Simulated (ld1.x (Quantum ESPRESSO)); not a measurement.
# Pseudopotential generation for silicon: PAW, PBE, part 2 of 2

Aim: build the potential from the settings below, then test how well it stands in for the atom: other configurations, scattering, ghost states and the plane-wave cutoff that it needs.

ld1.x (Quantum ESPRESSO) 7.5; PBE, scalar-relativistic. Step numbers count through all parts.

## Step 3: Configuration tests

Si.test.in

```
 &input
   title='Si', zed=14., rel=1, dft='PBE', iswitch=2,
   config='[Ne] 3s2 3p2 3d-2'
 /
 &test
   file_pseudo='Si.UPF', nconf=8,
   configts(1)='2s2 2p6 3s2 3p2',
   configts(2)='2s2 2p6 3s2 3p1',
   configts(3)='2s2 2p6 3s2 3p0',
   configts(4)='2s2 2p6 3s1 3p0',
   configts(5)='2s2 2p6 3s2 3p2.3',
   configts(6)='2s2 2p5 3s2 3p2',
   configts(7)='2s2 2p6 3s1 3p3',
   configts(8)='2s2 2p6 3s1 3p2'
 /
```

Command:

```
$ ld1.x < Si.test.in > Si.test.out
```

Si.test.out, the pseudopotential blocks:

```text
     ---------------------- Testing the pseudopotential ----------------------

     Si
     scalar relativistic calculation

     atomic number is 14.00   valence charge is 12.00
     dft =SLA  PW   PBX  PBC   lsd =0 sic =0 latt =0  beta=0.20 tr2=1.0E-14
     mesh =1141 r(mesh) = 100.57892 xmin = -7.00 dx = 0.01250

     n l     nl             e AE (Ry)        e PS (Ry)    De AE-PS (Ry)
     1 0     2S   1( 2.00)      -10.25310      -10.25291       -0.00019
     2 1     2P   1( 6.00)       -7.02349       -7.02326       -0.00023
     2 0     3S   1( 2.00)       -0.79473       -0.79471       -0.00002
     3 1     3P   1( 2.00)       -0.29996       -0.29995       -0.00002

     eps = 3.4E-15  iter =  6

     Etot =    -579.674871 Ry,    -289.837436 Ha,   -7886.878407 eV
     Etotps =  -220.967012 Ry,    -110.483506 Ha,   -3006.409356 eV

     Ekin =     209.875952 Ry,     104.937976 Ha,    2855.507791 eV
     Encl =    -535.216111 Ry,    -267.608056 Ha,   -7281.986166 eV
     Ehrt =     145.672267 Ry,      72.836133 Ha,    1981.972155 eV
     Ecxc =     -41.299119 Ry,     -20.649559 Ha,    -561.903136 eV
     (Ecc =      -0.012136 Ry,      -0.006068 Ha,      -0.165113 eV)

     ---------------------- End of pseudopotential test ----------------------

     ---------------------- Testing the pseudopotential ----------------------

     Si
     scalar relativistic calculation

     atomic number is 14.00   valence charge is 12.00
     dft =SLA  PW   PBX  PBC   lsd =0 sic =0 latt =0  beta=0.20 tr2=1.0E-14
     mesh =1141 r(mesh) = 100.57892 xmin = -7.00 dx = 0.01250

     n l     nl             e AE (Ry)        e PS (Ry)    De AE-PS (Ry)
     1 0     2S   1( 2.00)      -10.95141      -10.95126       -0.00015
     2 1     2P   1( 6.00)       -7.72294       -7.72280       -0.00014
     2 0     3S   1( 2.00)       -1.39899       -1.39896       -0.00003
     3 1     3P   1( 1.00)       -0.85670       -0.85666       -0.00003

     eps = 5.6E-15  iter =  9

     Etot =    -579.105988 Ry,    -289.552994 Ha,   -7879.138356 eV
     Etotps =  -220.398124 Ry,    -110.199062 Ha,   -2998.669245 eV
     dEtot_ae =       0.568883 Ry
     dEtot_ps =       0.568888 Ry,   Delta E=      -0.000004 Ry

     Ekin =     209.350125 Ry,     104.675063 Ha,    2848.353561 eV
     Encl =    -526.816481 Ry,    -263.408241 Ha,   -7167.703377 eV
     Ehrt =     137.903634 Ry,      68.951817 Ha,    1876.274528 eV
     Ecxc =     -40.835403 Ry,     -20.417701 Ha,    -555.593957 eV
     (Ecc =      -0.012136 Ry,      -0.006068 Ha,      -0.165113 eV)

     ---------------------- End of pseudopotential test ----------------------

     ---------------------- Testing the pseudopotential ----------------------

     Si
     scalar relativistic calculation

     atomic number is 14.00   valence charge is 12.00
     dft =SLA  PW   PBX  PBC   lsd =0 sic =0 latt =0  beta=0.20 tr2=1.0E-14
     mesh =1141 r(mesh) = 100.57892 xmin = -7.00 dx = 0.01250

     n l     nl             e AE (Ry)        e PS (Ry)    De AE-PS (Ry)
     1 0     2S   1( 2.00)      -11.81885      -11.81885        0.00001
     2 1     2P   1( 6.00)       -8.59271       -8.59281        0.00011
     2 0     3S   1( 2.00)       -2.09735       -2.09732       -0.00003
     3 1     3P   1( 0.00)       -1.50702       -1.50697       -0.00004

     eps = 4.9E-15  iter = 11

     Etot =    -577.930541 Ry,    -288.965270 Ha,   -7863.145587 eV
     Etotps =  -219.222665 Ry,    -109.611333 Ha,   -2982.676312 eV
     dEtot_ae =       1.744330 Ry
     dEtot_ps =       1.744347 Ry,   Delta E=      -0.000016 Ry

     Ekin =     208.222810 Ry,     104.111405 Ha,    2833.015650 eV
     Encl =    -516.228688 Ry,    -258.114344 Ha,   -7023.649105 eV
     Ehrt =     129.065285 Ry,      64.532642 Ha,    1756.022655 eV
     Ecxc =     -40.282072 Ry,     -20.141036 Ha,    -548.065512 eV
     (Ecc =      -0.012136 Ry,      -0.006068 Ha,      -0.165113 eV)

     ---------------------- End of pseudopotential test ----------------------

     ---------------------- Testing the pseudopotential ----------------------

     Si
     scalar relativistic calculation

     atomic number is 14.00   valence charge is 12.00
     dft =SLA  PW   PBX  PBC   lsd =0 sic =0 latt =0  beta=0.20 tr2=1.0E-14
     mesh =1141 r(mesh) = 100.57892 xmin = -7.00 dx = 0.01250

     n l     nl             e AE (Ry)        e PS (Ry)    De AE-PS (Ry)
     1 0     2S   1( 2.00)      -12.92701      -12.92724        0.00023
     2 1     2P   1( 6.00)       -9.70312       -9.70353        0.00040
     2 0     3S   1( 1.00)       -2.90231       -2.90229       -0.00002
     3 1     3P   1( 0.00)       -2.26278       -2.26275       -0.00002

     eps = 2.3E-16  iter = 10

     Etot =    -575.433693 Ry,    -287.716847 Ha,   -7829.174246 eV
     Etotps =  -216.725756 Ry,    -108.362878 Ha,   -2948.704130 eV
     dEtot_ae =       4.241178 Ry
     dEtot_ps =       4.241256 Ry,   Delta E=      -0.000078 Ry

     Ekin =     205.719174 Ry,     102.859587 Ha,    2798.951946 eV
     Encl =    -501.624100 Ry,    -250.812050 Ha,   -6824.943574 eV
     Ehrt =     118.780272 Ry,      59.390136 Ha,    1616.087928 eV
     Ecxc =     -39.601101 Ry,     -19.800551 Ha,    -538.800430 eV
     (Ecc =      -0.012136 Ry,      -0.006068 Ha,      -0.165113 eV)

     ---------------------- End of pseudopotential test ----------------------

     ---------------------- Testing the pseudopotential ----------------------

     Si
     scalar relativistic calculation

     atomic number is 14.00   valence charge is 12.00
     dft =SLA  PW   PBX  PBC   lsd =0 sic =0 latt =0  beta=0.20 tr2=1.0E-14
     mesh =1141 r(mesh) = 100.57892 xmin = -7.00 dx = 0.01250

     n l     nl             e AE (Ry)        e PS (Ry)    De AE-PS (Ry)
     1 0     2S   1( 2.00)      -10.08378      -10.08359       -0.00019
     2 1     2P   1( 6.00)       -6.85402       -6.85379       -0.00023
     2 0     3S   1( 2.00)       -0.63967       -0.63965       -0.00001
     3 1     3P   1( 2.30)       -0.15822       -0.15821       -0.00001

     eps = 5.3E-15  iter =  8

     Etot =    -579.743236 Ry,    -289.871618 Ha,   -7887.808558 eV
     Etotps =  -221.035375 Ry,    -110.517688 Ha,   -3007.339488 eV
     dEtot_ae =      -0.068365 Ry
     dEtot_ps =      -0.068363 Ry,   Delta E=      -0.000001 Ry

     Ekin =     209.933219 Ry,     104.966610 Ha,    2856.286955 eV
     Encl =    -537.233942 Ry,    -268.616971 Ha,   -7309.440144 eV
     Ehrt =     147.676091 Ry,      73.838046 Ha,    2009.235579 eV
     Ecxc =     -41.410744 Ry,     -20.705372 Ha,    -563.421878 eV
     (Ecc =      -0.012136 Ry,      -0.006068 Ha,      -0.165113 eV)

     ---------------------- End of pseudopotential test ----------------------

     ---------------------- Testing the pseudopotential ----------------------

     Si
     scalar relativistic calculation

     atomic number is 14.00   valence charge is 12.00
     dft =SLA  PW   PBX  PBC   lsd =0 sic =0 latt =0  beta=0.20 tr2=1.0E-14
     mesh =1141 r(mesh) = 100.57892 xmin = -7.00 dx = 0.01250

     n l     nl             e AE (Ry)        e PS (Ry)    De AE-PS (Ry)
     1 0     2S   1( 2.00)      -12.35730      -12.36014        0.00284
     2 1     2P   1( 5.00)       -9.21021       -9.21436        0.00415
     2 0     3S   1( 2.00)       -1.63859       -1.63833       -0.00026
     3 1     3P   1( 2.00)       -1.03303       -1.03335        0.00032

     eps = 3.3E-15  iter = 23

     Etot =    -571.586648 Ry,    -285.793324 Ha,   -7776.832528 eV
     Etotps =  -212.875794 Ry,    -106.437897 Ha,   -2896.322728 eV
     dEtot_ae =       8.088223 Ry
     dEtot_ps =       8.091218 Ry,   Delta E=      -0.002995 Ry

     Ekin =     201.293153 Ry,     100.646577 Ha,    2738.732868 eV
     Encl =    -500.633591 Ry,    -250.316796 Ha,   -6811.467013 eV
     Ehrt =     125.648367 Ry,      62.824183 Ha,    1709.533122 eV
     Ecxc =     -39.183723 Ry,     -19.591861 Ha,    -533.121705 eV
     (Ecc =      -0.012136 Ry,      -0.006068 Ha,      -0.165113 eV)

     ---------------------- End of pseudopotential test ----------------------

     ---------------------- Testing the pseudopotential ----------------------

     Si
     scalar relativistic calculation

     atomic number is 14.00   valence charge is 12.00
     dft =SLA  PW   PBX  PBC   lsd =0 sic =0 latt =0  beta=0.20 tr2=1.0E-14
     mesh =1141 r(mesh) = 100.57892 xmin = -7.00 dx = 0.01250

     n l     nl             e AE (Ry)        e PS (Ry)    De AE-PS (Ry)
     1 0     2S   1( 2.00)      -10.37474      -10.37458       -0.00017
     2 1     2P   1( 6.00)       -7.14434       -7.14412       -0.00022
     2 0     3S   1( 1.00)       -0.84977       -0.84974       -0.00002
     3 1     3P   1( 3.00)       -0.34314       -0.34313       -0.00001

     eps = 7.4E-15  iter =  8

     Etot =    -579.174028 Ry,    -289.587014 Ha,   -7880.064086 eV
     Etotps =  -220.466159 Ry,    -110.233080 Ha,   -2999.594910 eV
     dEtot_ae =       0.500843 Ry
     dEtot_ps =       0.500853 Ry,   Delta E=      -0.000009 Ry

     Ekin =     209.338243 Ry,     104.669121 Ha,    2848.191888 eV
     Encl =    -533.088683 Ry,    -266.544341 Ha,   -7253.041028 eV
     Ehrt =     144.486703 Ry,      72.243351 Ha,    1965.841736 eV
     Ecxc =     -41.202422 Ry,     -20.601211 Ha,    -560.587506 eV
     (Ecc =      -0.012136 Ry,      -0.006068 Ha,      -0.165113 eV)

     ---------------------- End of pseudopotential test ----------------------

     ---------------------- Testing the pseudopotential ----------------------

     Si
     scalar relativistic calculation

     atomic number is 14.00   valence charge is 12.00
     dft =SLA  PW   PBX  PBC   lsd =0 sic =0 latt =0  beta=0.20 tr2=1.0E-14
     mesh =1141 r(mesh) = 100.57892 xmin = -7.00 dx = 0.01250

     n l     nl             e AE (Ry)        e PS (Ry)    De AE-PS (Ry)
     1 0     2S   1( 2.00)      -11.06879      -11.06865       -0.00014
     2 1     2P   1( 6.00)       -7.83935       -7.83920       -0.00016
     2 0     3S   1( 1.00)       -1.45287       -1.45284       -0.00003
     3 1     3P   1( 2.00)       -0.90305       -0.90302       -0.00003

     eps = 6.5E-15  iter = 10

     Etot =    -578.559853 Ry,    -289.279926 Ha,   -7871.707807 eV
     Etotps =  -219.851982 Ry,    -109.925991 Ha,   -2991.238605 eV
     dEtot_ae =       1.115019 Ry
     dEtot_ps =       1.115030 Ry,   Delta E=      -0.000011 Ry

     Ekin =     208.762458 Ry,     104.381229 Ha,    2840.357943 eV
     Encl =    -524.671055 Ry,    -262.335527 Ha,   -7138.513361 eV
     Ehrt =     136.793322 Ry,      68.396661 Ha,    1861.167966 eV
     Ecxc =     -40.736708 Ry,     -20.368354 Ha,    -554.251152 eV
     (Ecc =      -0.012136 Ry,      -0.006068 Ha,      -0.165113 eV)

     ---------------------- End of pseudopotential test ----------------------
```

Energies count from the reference configuration 2s2 2p6 3s2 3p2; the error is all-electron less pseudo.

```tsv
valence configuration	charge	ΔE all-electron (eV)	error AE − PS (meV)
2s2 2p6 3s2 3p1	+1	7.740	-0.1
2s2 2p6 3s2 3p0	+2	23.733	-0.2
2s2 2p6 3s1 3p0	+3	57.704	-1.1
2s2 2p6 3s2 3p2.3	-0.3	-0.930	0.0
2s2 2p5 3s2 3p2	+1	110.046	-41
2s2 2p6 3s1 3p3	0	6.814	-0.1
2s2 2p6 3s1 3p2	+1	15.171	-0.1
```

## Step 4: Does it scatter like the atom?

Taken from the files of the generation run. The phase is arctan(r·u′/u) with u = r·R, unwrapped, with energies in Ry. A pole is an energy at which the radial function vanishes at the test radius. The pseudo phase is shifted by a multiple of π to meet the all-electron one at the reference energy. Levels narrower than the energy grid can be missing from the poles. Left out: s, where the overlap operator is not positive , so their phases aren't trusted. The last column is the largest difference on the grid between −1 and +1 Ry.

| channel | radius (bohr) | reference (Ry) | poles AE | poles PS | window around the reference with phases within 0.05 rad (Ry) | largest difference near zero (rad) |
| --- | --- | --- | --- | --- | --- | --- |
| p | 1.00 | -0.30 | -5.41 | -5.41 | the whole range | 0.000 |
| d | 1.00 | 0.45 | none | none | the whole range | 0.000 |

Phases (rad) along the scan:

```csv
E (Ry),p AE,p PS,d AE,d PS
-12.00,1.156,1.156,1.301,1.301
-11.52,1.129,1.129,1.296,1.296
-11.04,1.096,1.095,1.291,1.291
-10.56,1.052,1.051,1.286,1.286
-10.08,0.991,0.991,1.280,1.280
-9.60,0.903,0.903,1.275,1.275
-9.12,0.764,0.764,1.269,1.269
-8.64,0.522,0.521,1.262,1.262
-8.16,0.079,0.079,1.255,1.255
-7.68,-0.539,-0.539,1.248,1.248
-7.20,-1.013,-1.013,1.240,1.240
-6.72,-1.276,-1.276,1.232,1.232
-6.24,-1.426,-1.426,1.223,1.223
-5.76,-1.521,-1.521,1.213,1.213
-5.28,-1.587,-1.587,1.203,1.203
-4.80,-1.636,-1.636,1.191,1.191
-4.32,-1.675,-1.675,1.179,1.179
-3.84,-1.707,-1.707,1.166,1.166
-3.36,-1.734,-1.734,1.151,1.151
-2.88,-1.759,-1.759,1.135,1.135
-2.40,-1.782,-1.782,1.117,1.117
-1.92,-1.804,-1.804,1.097,1.097
-1.44,-1.825,-1.825,1.075,1.075
-0.96,-1.845,-1.845,1.051,1.051
-0.48,-1.866,-1.866,1.023,1.023
0.00,-1.887,-1.887,0.991,0.991
0.48,-1.909,-1.909,0.954,0.954
0.96,-1.932,-1.932,0.911,0.911
1.44,-1.957,-1.957,0.861,0.861
1.92,-1.984,-1.984,0.802,0.803
2.40,-2.013,-2.014,0.733,0.733
2.88,-2.046,-2.046,0.649,0.649
3.36,-2.082,-2.083,0.548,0.548
3.84,-2.123,-2.124,0.427,0.427
4.32,-2.170,-2.171,0.284,0.284
4.80,-2.225,-2.226,0.120,0.120
```

## Step 5: Plane-wave convergence, by spherical Bessel functions

A separate test, outside the generator: the pseudo-atom's Hamiltonian at the reference potential is diagonalised in spherical Bessel functions j_l(qr) that vanish at 20 bohr, with q² up to the cutoff.

No cutoffs are read. The overlap operator is not positive in s (lowest eigenvalue -0.147), so the test is not defined there. The ghost test is not conclusive.

## Step 6: What came out

This closing draws on all 2 parts.

| quantity | value |
| --- | --- |
| cutoffs | not determined |
| bound ghosts | not determined |
| largest test error (AE − PS) | -41 meV, for 2s2 2p5 3s2 3p2 |
| largest phase difference near zero energy, channels read | 0.000 rad |
| lowest eigenvalue of the overlap (Bessel basis) | -0.147 (s) |

The overlap operator is not positive definite in s, so a plane-wave run would break down once the basis is large enough. By total energies transferability is fair: the largest error is 41 meV on 110.0 eV, for 2s2 2p5 3s2 3p2. That test lies far up in energy; among those under 40 eV, nearer to bonding, the largest error is 0.2 meV. No cutoffs are read. Ghosts could not be judged. Near zero energy the phases of the channels with partial waves that could be evaluated agree within 0.001 rad. These are tests on the free atom; a crystal test is still owed.

The run behind this needed 1.6 s of wall time on one thread of Arm Neoverse V1. The machine was shared with other jobs, which can slow a run.
